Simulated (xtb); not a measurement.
**A workflow on CH6FNSi (SMILES NC[SiH2]F)**

We compute a geometry optimisation (GFN-FF), then the harmonic vibrations of CH6FNSi. 

The calculation is run with xtb 6.7.1.

6 further runs of the same task are left out: 6 set aside as unsound or not needed.

## (1) Starting point

The species is CH6FNSi (10 atoms), meant as a singlet with charge 0. SMILES: `NC[SiH2]F`. The shape comes from a force field and isn't a relaxed structure. This is one conformer, not always the lowest. The run starts from this shape.

Bond lengths: N1–C2 1.440 Å, C2–Si3 1.863 Å, Si3–F4 1.571 Å, N1–H5 1.072 Å, N1–H6 1.072 Å, C2–H7 1.097 Å, C2–H8 1.057 Å, Si3–H9 1.448 Å, Si3–H10 1.535 Å. Some angles: N1–C2–Si3 112.1°, C2–Si3–F4 111.2°, N1–C2–H7 107.2°, N1–C2–H8 110.5°, Si3–C2–H7 108.4°, Si3–C2–H8 108.1°, C2–N1–H5 109.3°, C2–N1–H6 109.5°, C2–Si3–H9 110.8°, C2–Si3–H10 110.6°.

## (2) A structure relaxation at GFN-FF (ALPB acetonitrile, reference state reference) (run 1)

File coord:

```
$coord
     -0.468652078907      2.589680681187      1.086025603822  n
     -0.977744296881     -0.068975003549      0.803511548191  c
      1.459057540824     -1.684123922266     -1.158213141783  si
      0.840361207621     -4.569168796733     -1.478899665132  f
     -0.823920590337      3.529819428188     -0.672553527754  h
     -1.907678522810      3.436089012407      2.232522443633  h
     -0.949020459787     -0.903289087571      2.701552467765  h
     -2.756921443217     -0.351867004405     -0.057825619414  h
      1.695651251627     -0.478478654755     -3.602195938762  h
      4.045903632824     -1.596251657471      0.151745007807  h
$end
```

Run with:

```sh
xtb coord --opt vtight -u 0 --alpb acetonitrile reference --cma -v --gfnff | tee coord.out
```

Output:

```text
* xtb version 6.7.1
[...]
      * Solvation model:               ALPB
        Solvent                        acetonitrile
[...]
        Solvent mass                       4.1050E+01 g/mol
[...]
   *** GEOMETRY OPTIMIZATION CONVERGED AFTER 22 ITERATIONS ***
[...]
         ::                     SUMMARY                     ::
         :::::::::::::::::::::::::::::::::::::::::::::::::::::
         :: total energy              -1.217475757801 Eh    ::
         :: total w/o Gsolv           -1.208550411069 Eh    ::
         :: total w/o Gsasa/hb        -1.213921566279 Eh    ::
         :: gradient norm              0.000048678972 Eh/a0 ::
         ::.................................................::
         :: bond energy               -1.235064717494 Eh    ::
         :: angle energy               0.016659250187 Eh    ::
         :: torsion energy             0.000234187886 Eh    ::
         :: repulsion energy           0.062107392692 Eh    ::
         :: electrostat energy        -0.049161638041 Eh    ::
         :: dispersion energy         -0.003682864381 Eh    ::
         :: HB energy                 -0.000000006081 Eh    ::
         :: XB energy                  0.000000000000 Eh    ::
         :: bonded atm energy          0.000357984164 Eh    ::
         :: external energy            0.000000000000 Eh    ::
[...]
molecular dipole:
                 x           y           z       tot (Debye)
 q only:       -1.468      -0.248       0.244       3.834
           -------------------------------------------------
          |                Geometry Summary                 |
[...]
          | TOTAL ENERGY               -1.217475757801 Eh   |
          | GRADIENT NORM               0.000048678972 Eh/α |
           -------------------------------------------------
########################################################################
[WARNING] Runtime exception occurred
-1- gfnff_setup: Could not read topology file.
########################################################################
[...]
```

Standard error:

```text
normal termination of xtb
```

It took 0.03 s on 1 thread of Intel Xeon Platinum 8559C (Emerald Rapids), shared host.

The path in brief:

```csv
step,energy from the first frame kept (eV)
0,0.0000
1,-0.1973
2,-0.2475
3,-0.2551
4,-0.2595
5,-0.2599
6,-0.2603
7,-0.2605
8,-0.2607
9,-0.2608
10,-0.2608
11,-0.2609
12,-0.2609
13,-0.2609
14,-0.2609
15,-0.2610
16,-0.2610
17,-0.2610
18,-0.2610
19,-0.2610
20,-0.2610
21,-0.2610
```

After the run. Bond lengths: N1–C2 1.448 Å, C2–Si3 1.888 Å, Si3–F4 1.606 Å, N1–H5 1.011 Å, N1–H6 1.011 Å, C2–H7 1.091 Å, C2–H8 1.092 Å, Si3–H9 1.468 Å, Si3–H10 1.468 Å. Some angles: N1–C2–Si3 112.5°, C2–Si3–F4 111.6°, N1–C2–H7 110.1°, N1–C2–H8 111.6°, Si3–C2–H7 106.7°, Si3–C2–H8 107.9°, C2–N1–H5 110.8°, C2–N1–H6 111.7°, C2–Si3–H9 112.0°, C2–Si3–H10 111.8°.

## (3) Vibrational wavenumbers at GFN-FF (ALPB acetonitrile, reference state reference) (run 2)

File mol.coord:

```
$coord
     -2.329975619880     -0.088571463461     -0.298897981132  n
      0.027495515113      1.294934826900     -0.169376152550  c
      2.874462408168     -0.855214454961     -0.167240762029  si
      5.463292712599      0.722045454958     -0.033599330496  f
     -2.496989614774     -1.281914613901      1.182722889620  h
     -3.838392807079      1.084438233878     -0.272385123604  h
      0.215768928910      2.528094506786     -1.811415874021  h
      0.123172348803      2.478167942573      1.519075242542  h
      2.875218298618     -2.577548639467      2.007342678622  h
      2.995650544541     -2.406188274486     -2.464958756962  h
$end
```

Run with:

```sh
xtb mol.coord --hess --alpb acetonitrile reference --cma -v --gff > out.txt 2> xtb.err
```

Output, cut to the lines that bear on the results:

```text
* xtb version 6.7.1
[...]
      * Solvation model:               ALPB
        Solvent                        acetonitrile
[...]
        Solvent mass                       4.1050E+01 g/mol
[...]
         ::                     SUMMARY                     ::
         :::::::::::::::::::::::::::::::::::::::::::::::::::::
         :: total energy              -1.217465675222 Eh    ::
         :: total w/o Gsolv           -1.208545512570 Eh    ::
         :: total w/o Gsasa/hb        -1.213916643559 Eh    ::
         :: gradient norm              0.000794747573 Eh/a0 ::
         ::.................................................::
         :: bond energy               -1.235063902884 Eh    ::
         :: angle energy               0.016659135922 Eh    ::
         :: torsion energy             0.000239109280 Eh    ::
         :: repulsion energy           0.062106582238 Eh    ::
         :: electrostat energy        -0.049161545310 Eh    ::
         :: dispersion energy         -0.003682864204 Eh    ::
         :: HB energy                 -0.000000006082 Eh    ::
         :: XB energy                  0.000000000000 Eh    ::
         :: bonded atm energy          0.000357978470 Eh    ::
         :: external energy            0.000000000000 Eh    ::
[...]
molecular dipole:
                 x           y           z       tot (Debye)
 q only:        1.470      -0.259      -0.218       3.834
           -------------------------------------------------
          |               Frequency Printout                |
[...]
 projected vibrational frequencies (cm⁻¹)
eigval :       -0.00    -0.00    -0.00     0.00     0.00     0.00
eigval :       31.59   168.05   214.70   242.21   326.50   510.64
eigval :      601.18   624.82   651.64   674.28   818.41   869.94
eigval :      884.88  1014.71  1067.13  1128.72  1375.73  1499.36
eigval :     2133.83  2142.61  2971.36  3012.21  3331.69  3430.14
 reduced masses (amu)
   1: 12.76   2: 17.12   3: 16.93   4: 20.16   5: 16.39   6: 14.26   7: 12.69   8: 18.27
   9:  1.77  10: 14.05  11:  6.71  12:  3.59  13:  3.33  14:  6.64  15:  1.81  16:  8.89
[...]
          | TOTAL ENERGY               -1.217465676412 Eh   |
          | TOTAL ENTHALPY             -1.140074357029 Eh   |
          | TOTAL FREE ENERGY          -1.177386382523 Eh   |
          | GRADIENT NORM               0.000794752338 Eh/α |
[...]
```

Standard error:

```text
normal termination of xtb
```

It also wrote vibspectrum:

```text
$vibrational spectrum
#  mode     symmetry     wave number   IR intensity    selection rules
#                         cm**(-1)      (km*mol⁻¹)        IR
     1                      -0.00         0.00000          -
     2                      -0.00         0.00000          -
     3                      -0.00         0.00000          -
     4                       0.00         0.00000          -
     5                       0.00         0.00000          -
     6                       0.00         0.00000          -
     7        a             31.59         6.63033         YES
     8        a            168.05         6.12469         YES
     9        a            214.70        14.96149         YES
    10        a            242.21         0.30263         YES
    11        a            326.50         0.71212         YES
    12        a            510.64         0.30782         YES
    13        a            601.18         2.71947         YES
    14        a            624.82         1.29977         YES
    15        a            651.64         0.67926         YES
    16        a            674.28         2.17340         YES
    17        a            818.41        57.31131         YES
    18        a            869.94        10.86407         YES
    19        a            884.88        19.43653         YES
    20        a           1014.71         4.92946         YES
    21        a           1067.13         0.57458         YES
    22        a           1128.72         1.76067         YES
    23        a           1375.73         1.82666         YES
    24        a           1499.36        14.91650         YES
    25        a           2133.83        16.07282         YES
    26        a           2142.61        23.31901         YES
    27        a           2971.36         1.72179         YES
    28        a           3012.21         2.13224         YES
    29        a           3331.69        34.06283         YES
    30        a           3430.14         2.59868         YES
$end
```

It took 0.03 s on 1 thread of Intel Xeon Platinum 8559C (Emerald Rapids), shared host.

## (4) What came out

| quantity | value |
| --- | --- |
| run 1, GFN-FF: steric energy (arbitrary zero) | -1.21748 Eh |
| run 1, GFN-FF: dipole moment (from atomic charges) | 3.83 D |
| run 1, GFN-FF: dispersion energy | -9.67 kJ/mol |
| run 1, GFN-FF: solvent term in the energy | -23.4 kJ/mol |
| run 2, GFN-FF: steric energy (arbitrary zero) | -1.21747 Eh |
| run 2, GFN-FF: lowest harmonic wavenumber | 32 cm⁻¹ |
| run 2, GFN-FF: highest harmonic wavenumber | 3430 cm⁻¹ |
| run 2, GFN-FF: zero-point energy | 183.1 kJ/mol |

In words: The optimisation (run 1, GFN-FF) took 22 steps and changed the energy by -0.261 eV. All 24 modes (run 2, GFN-FF) are real, so the shape is a minimum at this level.
